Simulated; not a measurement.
# Be: further runs on a relaxed guess

Aim: for this structure of Be, see whether it has a gap, which orbitals make up the states near it and how charge is shared, tighten the relaxation, test it by its phonons and see how the gap depends on the functional.

Program: an electronic-structure code. Level of theory: DFT PBE, scalar-relativistic, plane waves, PAW, unless a step names another level. These are calculated values, not measurements.

1 further run of the same task is left out (set aside as unsound or not needed).

## (1) The system as given

Symmetry: Fm-3m, No. 225, cubic system. Conventional cell: a = 3.157 Å, b = 3.157 Å, c = 3.157 Å, α = 90.00°, β = 90.00°, γ = 90.00°. Be (site symmetry m-3m) is surrounded by 12 Be at 2.23 Å.

As a file:

```
Be
1.0
     0.00000    1.57842    1.57842
     1.57842    0.00000    1.57842
     1.57842    1.57842    0.00000
Be
1
Direct
  0.50000 0.50000 0.50000
```

It is the end of an earlier relaxation with the same method, from a generated guess; it is a trial structure. At a tolerance of 0.05 Å it has space group Fm-3m (No. 225); it has 7.86 Å³/atom, an uncorrected energy of +0.08 eV/atom over the standard state.

## (2) Static run: bands, density of states and charges

Contents of input.yaml:

```yaml
crystal:
  lattice:
    - [0.0, 1.5784154659, 1.5784154659]
    - [1.5784154659, 0.0, 1.5784154659]
    - [1.5784154659, 1.5784154659, 0.0]
  atoms:
    - { symbol: Be, position: [0.5, 0.5, 0.5] }
basis:
  ecutwfc: 420
kpoints:
  mp_grid: { grid: [30, 30, 30] }
  band_path:
    path:
      - [[0.0, 0.0, 0.0], [0.5, 0.0, 0.5], [0.625, 0.25, 0.625]]
      - [[0.375, 0.375, 0.75], [0.0, 0.0, 0.0], [0.5, 0.5, 0.5], [0.5, 0.25, 0.75], [0.5, 0.0, 0.5]]
    npoints: 14
hamiltonian:
  xc: pbe
scf:
  occupations: { method: gaussian, width: 0.1 }
  n_extra_bands: 6
output:
  forces: true
  stress: true
  eigenvalues: true
  populations: true
  dos: { projected: true, de: 0.02, nscf_kmesh: { grid: [36, 36, 36] } }
  bader: true
  write_density: true
  write_potential: true
  elf: true
  volumetric_format: npy
```

On the command line:

```console
dft run input.yaml --threads 1 --pin off --max-ram 2560MiB --backend cpu --events-out ev --progress --plain --runs-dir out
```

The program printed (excerpt; [...] marks lines left out):

```text
Warning: RAYON_NUM_THREADS=1 ignored (pool sized by the plan → 1); use --threads N
scf.n_extra_bands = 6 over 1 filled bands (N_el = 2.0): the run solves 7 bands
[...]
Pseudopotentials: kind: paw
Pseudopotential: Be, paw, valence charge 2, recommended cutoff 420 eV (normal), Be.paw
Functional definition: PBE
[...]
Crystal: 1 atoms, lattice volume = 7.865 Å³
Basis set: ecut = 420 eV, 169 PW (Γ), exchange–correlation on 30×30×30 points (8 copies of the dense FFT grid, shifted against one another)
Bands: 7, of which v1, the nominal top of the filled ones, is band 1 counted from 1 (0 counted from 0)
Symmetry: 48 space group operations
Space group: Fm-3m (ITA 225), of the structure as read, at distance tolerance 2.0e-5 Å
k-points: 752 of 27000
[...]
E sigma→0 (E₀):  -92.682650 eV
Entropy (-TS):   -0.000474 eV (-0.474 meV/atom)
Fermi energy:    8.688037 eV
[...]
--- Forces (eV/Å), atoms counted from 1 ---
  atom   1  Be     0.00000000    -0.00000000    -0.00000000
[...]
--- Stress (GPa, compression-positive) ---
       -0.000315       0.000000      -0.000000
       -0.000000      -0.000315       0.000000
       -0.000000       0.000000      -0.000315
  P = ⅓ Tr σ = -0.0003 GPa (-0.003 kbar)
--- Band table (eV; the first three rows and the last of 752) ---
  k-point 0: bands = ["-3.2061", "28.1287", "28.1287", "28.1287", "37.7786", "37.7786", "37.7786"]
[...]
--- Löwdin populations: 1 site ---
  site symbol       q [e]
     0     Be      1.2469
  spilling = 0.376566 (of n_electrons = 2.000000)
--- Bader charges: 1 site ---
  site symbol  charge [e]  shift [e]
     0     Be      0.0000     0.0000
  estimated error of the sums over rays = 1.9e-8 e
```

Wall time 20 s (1 thread of Arm Neoverse N1, shared host); peak memory 0.31 GiB.

By site:

```
atom  Löwdin electrons  Bader charge (e)  Bader volume (Å³)
 Be1              1.25             +0.00                7.9
```

The Löwdin counts miss 0.75 of the 2 electrons, which the atomic orbitals do not span, so they are no charges.

bands.tsv at the labelled points (eV, zero at the Fermi level; the bands nearest the Fermi level):

```tsv
point	band 1	band 2	band 3
Γ	-11.89	19.44	19.44
X	-2.69	3.83	9.52
U	-0.86	0.41	6.61
K	-0.86	0.41	6.61
Γ	-11.89	19.44	19.44
L	-5.31	0.00	16.50
W	0.94	0.94	3.12
X	-2.69	3.83	9.52
```

Counts of states by energy window (eV from the Fermi level), total and by projection:

| from | to | total | Be 2s |
| --- | --- | --- | --- |
| -8 | -7 | 0.18 | 0.17 |
| -7 | -6 | 0.21 | 0.18 |
| -6 | -5 | 0.26 | 0.17 |
| -5 | -4 | 0.26 | 0.13 |
| -4 | -3 | 0.23 | 0.10 |
| -3 | -2 | 0.21 | 0.06 |
| -2 | -1 | 0.14 | 0.02 |
| -1 | 0 | 0.06 | 0.01 |
| 0 | 1 | 0.34 | 0.18 |
| 1 | 2 | 0.28 | 0.07 |
| 2 | 3 | 0.23 | 0.03 |
| 3 | 4 | 0.24 | 0.04 |
| 4 | 5 | 0.22 | 0.02 |
| 5 | 6 | 0.22 | 0.02 |

The maps below are laid out on this run's own conventional cell (a, b, c = 3.157, 3.157, 3.157 Å).

Density in a lattice plane of the grid's cell (edges 3.16 and 3.16 Å, at 0.000 of the third edge), which holds Be.

Ten even steps from '0' (0.05 e/Å³) to '9' (0.27 e/Å³):
```
778889998742124789998887
888889999865456899998888
888899999987778999999888
999999999999999999999999
999999999999999999999999
999999999999999999999999
778999999888888899999987
456899998888888889999865
124789998887778889998742
013689998877777889998631
124789998887778889998742
456899998888888889999865
778999999888888899999987
999999999999999999999999
999999999999999999999999
999999999999999999999999
888899999987778999999888
888889999865456899998888
778889998742124789998887
777889998631013689998877
```
Columns run along the first of these edges and rows up along the second, over one cell in 24 and 20 even steps from the bottom left corner. Atoms in the plane (fractional): Be at (0.00, 0.50), Be at (0.50, 0.00).

ELF in the same plane.

Ten even steps from ' ' (0.00) to '@' (0.62):
```
%%%%%%%%%%%%##==::              ::==##%%%%%%%%%%
%%%%%%%%%%%%%%**==..          ..==**%%%%%%%%%%%%
%%%%%%@@@@@@%%##**==::......::==**##%%@@@@@@%%%%
##%%%%@@@@@@@@%%##**++==--==++**##%%@@@@@@@@%%%%
**####%%@@@@@@@@@@%%####**####%%@@@@@@@@@@%%####
--==++**##%%@@@@@@@@%%%%##%%%%@@@@@@@@%%##**++==
....::==**##%%@@@@@@%%%%%%%%%%@@@@@@%%##**==::..
      ..==**%%%%%%%%%%%%%%%%%%%%%%%%%%**==..    
        ::==##%%%%%%%%%%%%%%%%%%%%%%##==::      
        ::==**##%%%%%%%%%%%%%%%%%%##**==::      
        ::==##%%%%%%%%%%%%%%%%%%%%%%##==::      
      ..==**%%%%%%%%%%%%%%%%%%%%%%%%%%**==..    
....::==**##%%@@@@@@%%%%%%%%%%@@@@@@%%##**==::..
--==++**##%%@@@@@@@@%%%%##%%%%@@@@@@@@%%##**++==
**####%%@@@@@@@@@@%%####**####%%@@@@@@@@@@%%####
##%%%%@@@@@@@@%%##**++==--==++**##%%@@@@@@@@%%%%
%%%%%%@@@@@@%%##**==::......::==**##%%@@@@@@%%%%
%%%%%%%%%%%%%%**==..          ..==**%%%%%%%%%%%%
%%%%%%%%%%%%##==::              ::==##%%%%%%%%%%
%%%%%%%%%%##**==::              ::==**##%%%%%%%%
```
Columns run along the first of these edges and rows up along the second, over one cell in 24 and 20 even steps from the bottom left corner. Atoms in the plane (fractional): Be at (0.00, 0.50), Be at (0.50, 0.00).

Both are smooth fields of the valence electrons: close to the nuclei they are not physical.

Outside the cores ELF peaks at 0.69 between the atoms, 1.4 Å from Be.

## (3) Changed: chi_scale 0.1

Contents of input.yaml:

```yaml
crystal:
  lattice:
    - [0.0, 1.5784154659, 1.5784154659]
    - [1.5784154659, 0.0, 1.5784154659]
    - [1.5784154659, 1.5784154659, 0.0]
  atoms:
    - { symbol: Be, position: [0.5, 0.5, 0.5] }
basis:
  ecutwfc: 420
kpoints:
  mp_grid: { grid: [30, 30, 30] }
hamiltonian:
  xc: pbe
scf:
  occupations: { method: gaussian, width: 0.1 }
  initial_density: { chi_scale: 0.1 }
output:
  forces: true
  eigenvalues: true
  stress: true
```

On the command line:

```console
dft run input.yaml --threads 1 --pin off --max-ram 2560MiB --backend cpu --events-out ev --progress --plain --runs-dir out
```

The program printed (excerpt; [...] marks lines left out):

```text
Warning: RAYON_NUM_THREADS=1 ignored (pool sized by the plan → 1); use --threads N
[...]
Pseudopotentials: kind: paw
Pseudopotential: Be, paw, valence charge 2, recommended cutoff 420 eV (normal), Be.paw
Functional definition: PBE
[...]
Crystal: 1 atoms, lattice volume = 7.865 Å³
Basis set: ecut = 420 eV, 169 PW (Γ), exchange–correlation on 30×30×30 points (8 copies of the dense FFT grid, shifted against one another)
[...]
Entropy (-TS):   -0.000474 eV (-0.474 meV/atom)
Fermi energy:    8.688038 eV
[...]
--- Forces (eV/Å), atoms counted from 1 ---
  atom   1  Be     0.00000000     0.00000000    -0.00000000
[...]
--- Stress (GPa, compression-positive) ---
       -0.000298      -0.000000      -0.000000
       -0.000000      -0.000298      -0.000000
       -0.000000       0.000000      -0.000298
  P = ⅓ Tr σ = -0.0003 GPa (-0.003 kbar)
--- Band table (eV; the first three rows and the last of 752) ---
  k-point 0: bands = ["-3.2061", "28.1287", "28.1287", "28.1287", "37.7786"]
[...]
```

It took 5.5 s on 1 thread of Arm Neoverse N1, shared host; peak memory 0.28 GiB.

| run | ending | energy change | pressure (GPa) | gap (eV) | force (eV/Å) | cycles | time |
| --- | --- | --- | --- | --- | --- | --- | --- |
| step 2 | converged | 0 | 0.0 | 0.00 | 0.00 | 6 | 20 s |
| variant | converged | 0.0 meV/atom | 0.0 | 0.00 | 0.00 | 5 | 5.5 s |

With the changed start the energy agrees within 0.5 meV/atom.

[end of part 1 of 3]
